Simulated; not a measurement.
# MnW3: one candidate structure, part 2 of 2

Aim: relax MnW3 from this start, Cu3Au (L1_2) type (Pm-3m, No. 221), and see where it ends.

DFT PBE, scalar-relativistic, plane waves, PAW. Earlier steps stand in the parts before.

### 4 Relaxing cell and atoms

input.yaml reads:

```yaml
crystal:
  lattice:
    - [3.9476124748, 0.0, 0.0]
    - [0.0, 3.9476124748, 0.0]
    - [0.0, 0.0, 3.9476124748]
  atoms:
    - { symbol: Mn, position: [0.0, 0.0, 0.0], spin: 2.71 }
    - { symbol: W, position: [0.0, 0.5, 0.5] }
    - { symbol: W, position: [0.5, 0.0, 0.5] }
    - { symbol: W, position: [0.5, 0.5, 0.0] }
basis:
  ecutwfc: 420
kpoints:
  mp_grid: { grid: [12, 12, 12] }
hamiltonian:
  xc: pbe
scf:
  occupations: { method: gaussian, width: 0.1 }
output:
  forces: true
  stress: true
  eigenvalues: true
  populations: true
magnetization:
  spin_polarized: true
relax:
  adjacent_minimum: "off"
  f_tol: 0.01
  max_steps: 80
  cell: { stress_tol: 0.05 }
```

The run is started by

```
$ dft run input.yaml --threads 1 --pin off --max-ram 2560MiB --backend cpu --events-out ev --progress --plain --runs-dir out
```

What it wrote:

```text
Warning: RAYON_NUM_THREADS=1 ignored (pool sized by the plan → 1); use --threads N
Engine: dft, aarch64-unknown-linux-gnu
Pseudopotentials: kind: paw
Pseudopotential: Mn, paw, valence charge 15, recommended cutoff 420 eV (normal), Mn.paw
Pseudopotential: W, paw, valence charge 14, recommended cutoff 420 eV (normal), W.paw
Functional definition: PBE
  parameter kappa = 0.804
  parameter beta = 0.06672455060314922
  exchange = pbe_x(kappa = kappa, mu = beta*pi^2/3)
  correlation = pbe_c(beta = beta)
Crystal: 4 atoms, lattice volume = 61.518 Å³
Basis set: ecut = 420 eV, 1213 PW (Γ), exchange–correlation on 54×54×54 points (8 copies of the dense FFT grid, shifted against one another)
Bands: 36, of which v1, the nominal top of the filled ones, is band 29 counted from 1 (28 counted from 0)
Symmetry: 48 space group operations
Space group: Pm-3m (ITA 221), of the structure as read, at distance tolerance 3.9e-5 Å
Magnetic group: BNS 221.92 (UNI 1594), of the structure as read, at distance tolerance 3.9e-5 Å
k-points: 84 of 1728
Non-local potential: Mn, projectors of the file, l = 0: 3, l = 1: 2, l = 2: 3, l = 3: 1
Non-local potential: W, projectors of the file, l = 0: 3, l = 1: 2, l = 2: 2, l = 3: 1
PAW form: soft (Blöchl's): semilocal exchange-correlation on the pseudo side does not see the compensation charge
PAW one-centre angular grid: Mn, 590 points (default); XC on 64 Gauss nodes
PAW one-centre angular grid: W, 590 points (default); XC on 64 Gauss nodes
Initial density: superposition of atomic densities (chi_scale 0.1, normalization cell, long waves kept (reshape's long-wave potential 0.00 eV rms))
Starting moments: Σ|m| = 2.71 μB on 1 of 4 sites
Initial wavefunctions: pseudopotential atomic-orbital guess
Functional: x = pbe(κ = 0.804, μ = 0.2195149727645171), c = pbe(β = 0.06672455060314922)
SCF iter   1: F=—  HF=-35052.014861 eV  |F-HF|=—  |Δ(HF+E_count)|=         —  Δρ=4.84e-2 (↑4.84e-2 ↓4.54e-2)  dr2=8.82e0  dr2_m=2.37e-2  M=2.549 μB ∫|m|=2.785 μB  β_m=0.30  ethr=3.10e-3  ⟨swp⟩=5.0  Hψ=19269  notcnv=0
Mixer restart at iter 1: flushing history
preconditioner: auto → Kerker (q_TF=auto, 2.694 Å⁻¹)  [metal: Δε(μ)=0.001 eV  Ē_g=5.048 eV  σ=0.100 eV  W_gap=0.01  n_scr=18 (ndim 8)  ℏωp=23.7 eV  f_vac=0.000  D(μ)=4.48/eV (n_scr^D=56)]
spin=Collinear: Kerker preconditioning applied to the charge; magnetization (m = ρ↑ − ρ↓) channel mixes plain (no charge-response kernel on spin).
SCF iter   2: F=—  HF=-35052.259413 eV  |F-HF|=—  |Δ(HF+E_count)|=   2.45e-1  Δρ=3.14e-2 (↑2.89e-2 ↓3.14e-2)  dr2=3.88e0  dr2_m=1.12e-2  M=2.482 μB ∫|m|=2.737 μB  β_m=0.52  ethr=3.10e-3  ⟨swp⟩=2.5  Hψ=10039  notcnv=0  defer=314
SCF iter   3: F=—  HF=-35051.868584 eV  |F-HF|=—  |Δ(HF+E_count)|=   3.91e-1  Δρ=1.24e-2 (↑1.07e-2 ↓1.24e-2)  dr2=6.73e-1  dr2_m=1.75e-3  M=2.435 μB ∫|m|=2.710 μB  β_m=0.54  ethr=3.10e-3  ⟨swp⟩=3.1  Hψ=10477  notcnv=0  defer=299
SCF iter   4: F=—  HF=-35051.694212 eV  |F-HF|=—  |Δ(HF+E_count)|=   1.74e-1  Δρ=9.88e-3 (↑9.88e-3 ↓5.15e-3)  dr2=9.36e-2  dr2_m=4.66e-3  M=2.357 μB ∫|m|=2.664 μB  β_m=0.77  ethr=1.18e-3  ⟨swp⟩=2.5  Hψ=9979  notcnv=0  defer=303
SCF iter   5: F=—  HF=-35051.787259 eV  |F-HF|=—  |Δ(HF+E_count)|=         —  Δρ=5.88e-3 (↑5.88e-3 ↓1.33e-3)  dr2=2.59e-2  dr2_m=3.47e-3  M=2.318 μB ∫|m|=2.626 μB  β_m=0.77  ethr=1.64e-4  ⟨swp⟩=2.2  Hψ=9641  notcnv=0  defer=305
Mixer restart at iter 5: flushing history
SCF iter   6: F=—  HF=-35051.798802 eV  |F-HF|=—  |Δ(HF+E_count)|=   1.15e-2  Δρ=6.14e-3 (↑6.14e-3 ↓1.08e-3)  dr2=1.54e-2  dr2_m=5.53e-3  M=2.397 μB ∫|m|=2.687 μB  β_m=0.58  ethr=4.54e-5  ⟨swp⟩=2.0  Hψ=11902  notcnv=0  defer=301
SCF iter   7: F=—  HF=-35051.793509 eV  |F-HF|=—  |Δ(HF+E_count)|=   5.29e-3  Δρ=7.21e-4 (↑7.21e-4 ↓6.73e-4)  dr2=2.67e-4  dr2_m=1.88e-4  M=2.364 μB ∫|m|=2.660 μB  β_m=0.79  ethr=2.70e-5  ⟨swp⟩=2.0  Hψ=11686  notcnv=0  defer=296
SCF iter   8: F=—  HF=-35051.793448 eV  |F-HF|=—  |Δ(HF+E_count)|=   6.12e-5  Δρ=1.09e-3 (↑1.09e-3 ↓1.97e-4)  dr2=6.52e-4  dr2_m=1.39e-4  M=2.373 μB ∫|m|=2.668 μB  β_m=0.79  ethr=4.69e-7  ⟨swp⟩=2.0  Hψ=11047  notcnv=0  defer=294
SCF iter   9: F=—  HF=-35051.793457 eV  |F-HF|=—  |Δ(HF+E_count)|=   9.65e-6  Δρ=2.52e-4 (↑2.52e-4 ↓1.03e-4)  dr2=6.45e-5  dr2_m=3.45e-6  M=2.367 μB ∫|m|=2.663 μB  β_m=0.89  ethr=4.69e-7  ⟨swp⟩=2.0  Hψ=10245  notcnv=0  defer=294
SCF iter  10: F=—  HF=-35051.793462 eV  |F-HF|=—  |Δ(HF+E_count)|=   4.47e-6  Δρ=2.74e-5 (↑7.98e-6 ↓2.74e-5)  dr2=5.33e-7  dr2_m=1.43e-7  M=2.364 μB ∫|m|=2.661 μB  β_m=0.86  ethr=1.13e-7  ⟨swp⟩=2.0  Hψ=7753  notcnv=0  defer=295
SCF iter  11: F=—  HF=-35051.793462 eV  |F-HF|=—  |Δ(HF+E_count)|=   5.85e-8  Δρ=7.57e-6 (↑3.92e-6 ↓7.57e-6)  dr2=1.86e-8  dr2_m=1.61e-8  M=2.365 μB ∫|m|=2.661 μB  β_m=0.93  ethr=9.35e-10  ⟨swp⟩=2.0  Hψ=7769  notcnv=0  defer=295
iter 12 did not close the SCF: its close was put off until two iterations running show no level that it waits for move by more than its bar (scf_convergence_deferred on its scf_iter line)
SCF iter  12: F=-35051.793462 eV  HF=-35051.793462 eV  |F-HF|=1.42e-8  |Δ(HF+E_count)|=   3.69e-9  Δρ=2.46e-6 (↑2.46e-6 ↓1.92e-6)  dr2=1.47e-8  dr2_m=6.32e-11  M=2.365 μB ∫|m|=2.661 μB  β_m=0.97  ethr=3.26e-11  ⟨swp⟩=7.1  Hψ=21195  notcnv=0
iter 13 did not close the SCF: its close was put off until two iterations running show no level that it waits for move by more than its bar (scf_convergence_deferred on its scf_iter line)
SCF iter  13: F=-35051.793462 eV  HF=-35051.793462 eV  |F-HF|=1.02e-10  |Δ(HF+E_count)|=  8.59e-10  Δρ=3.36e-7 (↑3.36e-7 ↓1.05e-7)  dr2=1.29e-10  dr2_m=8.29e-12  M=2.365 μB ∫|m|=2.661 μB  β_m=0.98  ethr=2.58e-11  ⟨swp⟩=1.5  Hψ=13320  notcnv=0
SCF iter  14: F=-35051.793462 eV  HF=-35051.793462 eV  |F-HF|=2.91e-11  |Δ(HF+E_count)|=    0.00e0  Δρ=2.11e-8 (↑2.11e-8 ↓1.49e-8)  dr2=1.16e-13  dr2_m=8.81e-14  M=2.365 μB ∫|m|=2.661 μB  ethr=1.00e-12  ⟨swp⟩=1.0  Hψ=12826  notcnv=0
SCF 1 converged in 14 iterations: F = -35051.793462 eV  dr2 = 1.16e-13
relax step   1: F+E_penalty+E_count = -35051.79346203 eV  Δ(F+E_penalty+E_count) = +0.000e0 eV  max|allowed force component| = 1.565e-28 eV/Å  Δτ_max = 0.0000 Å  P = -0.180 GPa  Ω = 61.518 Å³  (14 SCF iters, dr2 threshold 1.00e-7 eV, accepted)
[... 17 lines left out ...]
relax step   2: F+E_penalty+E_count = -35051.79346074 eV  Δ(F+E_penalty+E_count) = +1.292e-6 eV  max|allowed force component| = 5.062e-30 eV/Å  Δτ_max = 0.0000 Å  P = +0.314 GPa  Ω = 61.389 Å³  energy of the carried Pulay correction = +5.265e-5 eV  (9 SCF iters, dr2 threshold 8.08e-8 eV, rejected (line search))
[... 15 lines left out ...]
relax step   3: F+E_penalty+E_count = -35051.79350767 eV  Δ(F+E_penalty+E_count) = -4.564e-5 eV  max|allowed force component| = 7.363e-30 eV/Å  Δτ_max = 0.0000 Å  P = -0.000 GPa  Ω = 61.471 Å³  energy of the carried Pulay correction = +1.918e-5 eV  (10 SCF iters, accepted)
[... 14 lines left out ...]
relax step   4: F+E_penalty+E_count = -35051.79348074 eV  Δ(F+E_penalty+E_count) = +2.694e-5 eV  max|allowed force component| = 5.785e-30 eV/Å  Δτ_max = 0.0000 Å  P = -0.000 GPa  Ω = 61.471 Å³  stress off target by 1.91e-4 GPa  SCF on the basis re-selected at this cell (its energy is not comparable with the rows above)  (8 SCF iters)
basis re-selected at this cell: Δ(F+E_penalty+E_count) = +2.694e-5 eV, ΔP = +0.000 GPa vs the last step (what re-selecting the basis moved, of the pressure what is left beyond the Pulay correction that the steps carried, after the strain that the cell walked since its last selection, with what the two solves' SCF thresholds leave and, on support functions, any second-order correction that the steps lacked; it is no measure of the basis error at this ecutwfc). This SCF's stress stands 1.91e-4 GPa from its target on what of the cell is left free (relax.cell.stress_tol is 5.00e-2 GPa) and its largest allowed force component is 5.78e-30 eV/Å (relax.f_tol is 1.00e-2 eV/Å): within both
SCF converged after 8 iterations
Magnetization: 2.3573 μB (29.6787 up, 27.3213 down)
Absolute magnetization: 2.6629 μB (∫|ρ↑−ρ↓|, with the PAW one-centre terms)
Spin contamination: 0.2795 ħ² per cell (⟨S²⟩ above its minimum at these occupations)
Per-site moments (μB) at R_I (Å): [(2.352763948171064, 1.151151904805525), (-0.011076924275665962, 1.151151904805525), (-0.011076924275666424, 1.151151904805525), (-0.011076924275665728, 1.151151904805525)]
Free energy (F): -35051.793481 eV
Harris-Foulkes:  -35051.793481 eV  (|F-HF|=0.00e0)
Internal energy: -35051.765411 eV  (E = F + TS)
E sigma→0 (E₀):  -35051.779446 eV
Entropy (-TS):   -0.028070 eV (-7.017 meV/atom)
Fermi energy:    20.573370 eV
--- Per-component energies (eV) ---
  E_band       = -458.174614
  E_kinetic    = 1652.148193
  E_local      = -3678.923506  (includes V_loc(G=0)·N_el)
  E_nonlocal   = 242.956381
  E_hartree    = 1428.715964
  E_xc         = -913.775536
  E_vxc        = -861.013324  (∫ρ·V_xc dr)
  E_paw        = -26985.980379  (= ΣΔE_a)
  E_vpaw       = -670.774218  (= ΣTr[D̂ρ^β])
  E_aug_tail   = -0.000192  (compensation charges beyond the density's cutoff)
  E_ewald      = -6796.906336
  E_smearing   = -0.028070  (= −TS)
  E_closure    = 0.000000  (closes the sum)
  Σ components = -35051.793481   (vs F -35051.793481, Δ=0.00e0)
--- Forces (eV/Å), atoms counted from 1 ---
  atom   1  Mn     0.00000000    -0.00000000    -0.00000000
  atom   2  W      0.00000000    -0.00000000    -0.00000000
  atom   3  W     -0.00000000     0.00000000     0.00000000
  atom   4  W     -0.00000000     0.00000000     0.00000000
  max |Σ_I F_I| component: 5.39e-30 eV/Å
--- Stress (GPa, compression-positive) ---
       -0.000191       0.000000      -0.000000
        0.000000      -0.000191       0.000000
       -0.000000       0.000000      -0.000191
  P = ⅓ Tr σ = -0.0002 GPa (-0.002 kbar)
--- Band table (eV; the first three rows and the last of 168) ---
  k-point 0 ↑: bands = ["-59.5443", "-53.0452", "-52.9043", "-52.9043", "-28.2814", "-28.2814", "-28.2814", "-17.7160", "-17.7160", "-17.7160", "-17.1260", "-17.1260", "-17.1260", "-16.7819", "-16.7819", "-16.7819", "11.7035", "14.7202", "15.5108", "15.5108", "16.1677", "16.1677", "16.1677", "19.3603", "19.3603", "19.3603", "20.8473", "20.8473", "23.4290", "23.4290", "23.4290", "23.4912", "23.4912", "23.4912", "24.5628", "24.5628"]
[... 3 lines left out ...]
--- Relaxed structure (3 steps of the walk, 2 accepted, 1 SCFs on fresh bases) ---
  F+E_penalty+E_count = -35051.79348074 eV   max|allowed force component| = 5.785e-30 eV/Å   (the final SCF, on the basis selected at the relaxed cell)
  cell:  # Å, volume = 61.4711 Å³
    - [3.946605178491141, 0.0, -6.419766481290786e-35]
    - [0.0, 3.946605178491141, 0.0]
    - [-6.419766481290786e-35, 0.0, 3.946605178491141]
  atoms:
    - { symbol: Mn, position: [-3.771017423635562e-46, 5.662014823292248e-48, 1.1555132292433163e-47] }
    - { symbol: W, position: [1.5535712153881896e-46, 0.5, 0.5] }
    - { symbol: W, position: [0.5, -2.0221481511758034e-47, 0.5] }
    - { symbol: W, position: [0.5, 0.5, -1.8026461587216814e-47] }
--- Löwdin populations: 4 sites ---
  site symbol       q [e]    m [muB]
     0     Mn     14.6138     2.4420
     1      W     13.9325    -0.0311
     2      W     13.9325    -0.0311
     3      W     13.9325    -0.0311
  spilling = 0.010325 (of n_electrons = 57.000000)
```

Run time: 2.2 min. Hardware: 1 thread of Arm Neoverse V1, shared host; peak memory 0.55 GiB.

Step by step:

| step | E - E(step 1) (eV/cell) | largest force component (eV/Å) | pressure (GPa) | volume (Å³) |
| --- | --- | --- | --- | --- |
| 1 | 0.0000 | 0.0000 | -0.18 | 61.52 |
| 2 | 0.0000 | 0.0000 | 0.31 | 61.39 |
| 3 | 0.0000 | 0.0000 | 0.00 | 61.47 |
| 4 | 0.0000 | 0.0000 | 0.00 | 61.47 |

Step 1 is the start. Step 4 repeats the geometry before it on a plane-wave basis chosen anew for that cell, so its energy need not be comparable with the rows above. Step 2 was tried and not accepted.

|  | before | after | change |
| --- | --- | --- | --- |
| a (Å) | 3.948 | 3.947 | 0.0 % |
| b (Å) | 3.948 | 3.947 | 0.0 % |
| c (Å) | 3.948 | 3.947 | 0.0 % |
| volume (Å³/atom) | 15.38 | 15.37 | -0.1 % |
| shortest distance (Å) | 2.791 | 2.791 | 0.0 % |
| space group (0.01 Å) | Pm-3m | Pm-3m | same |

Forces and stress were held to the start's 48 operations: a distortion of lower symmetry was not tested.

Site by site:

| atom | moment in the atom's sphere (μB) | Löwdin electrons |
| --- | --- | --- |
| Mn1 | 2.35 | 14.61 |
| W2 | -0.01 | 13.93 |
| W3 | -0.01 | 13.93 |
| W4 | -0.01 | 13.93 |

The Löwdin counts miss 0.59 of the 57 electrons, which the atomic orbitals do not span, so they are no charges.

### 5 Variant: n_extra_bands 32

input.yaml reads:

```yaml
crystal:
  lattice:
    - [3.9466051785, 0.0, 0.0]
    - [0.0, 3.9466051785, 0.0]
    - [0.0, 0.0, 3.9466051785]
  atoms:
    - { symbol: Mn, position: [0.0, 0.0, 0.0], spin: 2.71 }
    - { symbol: W, position: [0.0, 0.5, 0.5] }
    - { symbol: W, position: [0.5, 0.0, 0.5] }
    - { symbol: W, position: [0.5, 0.5, 0.0] }
basis:
  ecutwfc: 420
kpoints:
  mp_grid: { grid: [12, 12, 12] }
hamiltonian:
  xc: pbe
scf:
  occupations: { method: gaussian, width: 0.1 }
  n_extra_bands: 32
output:
  forces: true
  eigenvalues: true
  stress: true
magnetization:
  spin_polarized: true
```

The run is started by

```
$ dft run input.yaml --threads 1 --pin off --max-ram 2560MiB --backend cpu --events-out ev --progress --plain --runs-dir out
```

What it wrote (excerpt; [...] marks lines left out):

```text
Warning: RAYON_NUM_THREADS=1 ignored (pool sized by the plan → 1); use --threads N
scf.n_extra_bands = 32 over 29 filled bands (N_el = 57.0): the run solves 61 bands
[...]
[... 4 set-up lines as earlier in the session ...]
[...]
Crystal: 4 atoms, lattice volume = 61.471 Å³
Basis set: ecut = 420 eV, 1213 PW (Γ), exchange–correlation on 54×54×54 points (8 copies of the dense FFT grid, shifted against one another)
Bands: 61, of which v1, the nominal top of the filled ones, is band 29 counted from 1 (28 counted from 0)
[... 2 set-up lines as earlier in the session ...]
Magnetic group: BNS 221.92 (UNI 1594), of the structure as read, at distance tolerance 3.9e-5 Å
[...]
Absolute magnetization: 2.6629 μB (∫|ρ↑−ρ↓|, with the PAW one-centre terms)
Spin contamination: 0.2795 ħ² per cell (⟨S²⟩ above its minimum at these occupations)
Per-site moments (μB) at R_I (Å): [(2.3527706084227518, 1.1511519048081091), (-0.011076315465178713, 1.1511519048081091), (-0.011076315465178744, 1.1511519048081091), (-0.011076315465178859, 1.1511519048081091)]
Free energy (F): -35051.793481 eV
[...]
E sigma→0 (E₀):  -35051.779446 eV
Entropy (-TS):   -0.028070 eV (-7.017 meV/atom)
Fermi energy:    20.573366 eV
[...]
--- Forces (eV/Å), atoms counted from 1 ---
  atom   1  Mn    -0.00000000     0.00000000     0.00000000
  atom   2  W      0.00000000    -0.00000000    -0.00000000
  atom   3  W      0.00000000    -0.00000000     0.00000000
  atom   4  W     -0.00000000     0.00000000     0.00000000
[...]
--- Stress (GPa, compression-positive) ---
        0.000020      -0.000000       0.000000
       -0.000000       0.000020       0.000000
        0.000000       0.000000       0.000020
  P = ⅓ Tr σ = 0.0000 GPa (0.000 kbar)
--- Band table (eV; the first three rows and the last of 168) ---
[...]
```

Wall time 58 s (1 thread of Arm Neoverse V1, shared host); peak memory 0.69 GiB.

| run | ending | energy change | pressure (GPa) | gap (eV) | abs. moment (μB) | force (eV/Å) | cycles | time |
| --- | --- | --- | --- | --- | --- | --- | --- | --- |
| step 4 | converged | 0 | 0.0 | 0.00 | 2.66 | 0.00 | - | 2.2 min |
| variant | converged | 0.0 meV/atom | 0.0 | 0.00 | 2.66 | 0.00 | 12 | 58 s |

Same state: the changed band count leaves the energy within 0.5 meV/atom.

### 6 Results

This closing draws on all 2 parts. Changes of volume or cell count from the first structure of part 1.

Formation energies count from the elements, computed with the same settings in runs not shown here.

| quantity | value |
| --- | --- |
| cell | a = 3.947 Å, b = 3.947 Å, c = 3.947 Å, α = 90.00°, β = 90.00°, γ = 90.00° |
| space group | Pm-3m (No. 221) |
| volume | 15.37 Å³/atom |
| gap on the mesh | none (metal) |
| formation energy from the elements | +0.389 eV/atom |
| largest moment | 2.35 μB |

**Reading.** The space group stayed Pm-3m, and from the first guess the volume went from 14.92 to 15.37 Å³/atom. The formation energy of +0.39 eV/atom is positive, so the elements lie lower than this structure; another structure of the compound can lie lower. The runs treat W without spin-orbit coupling.
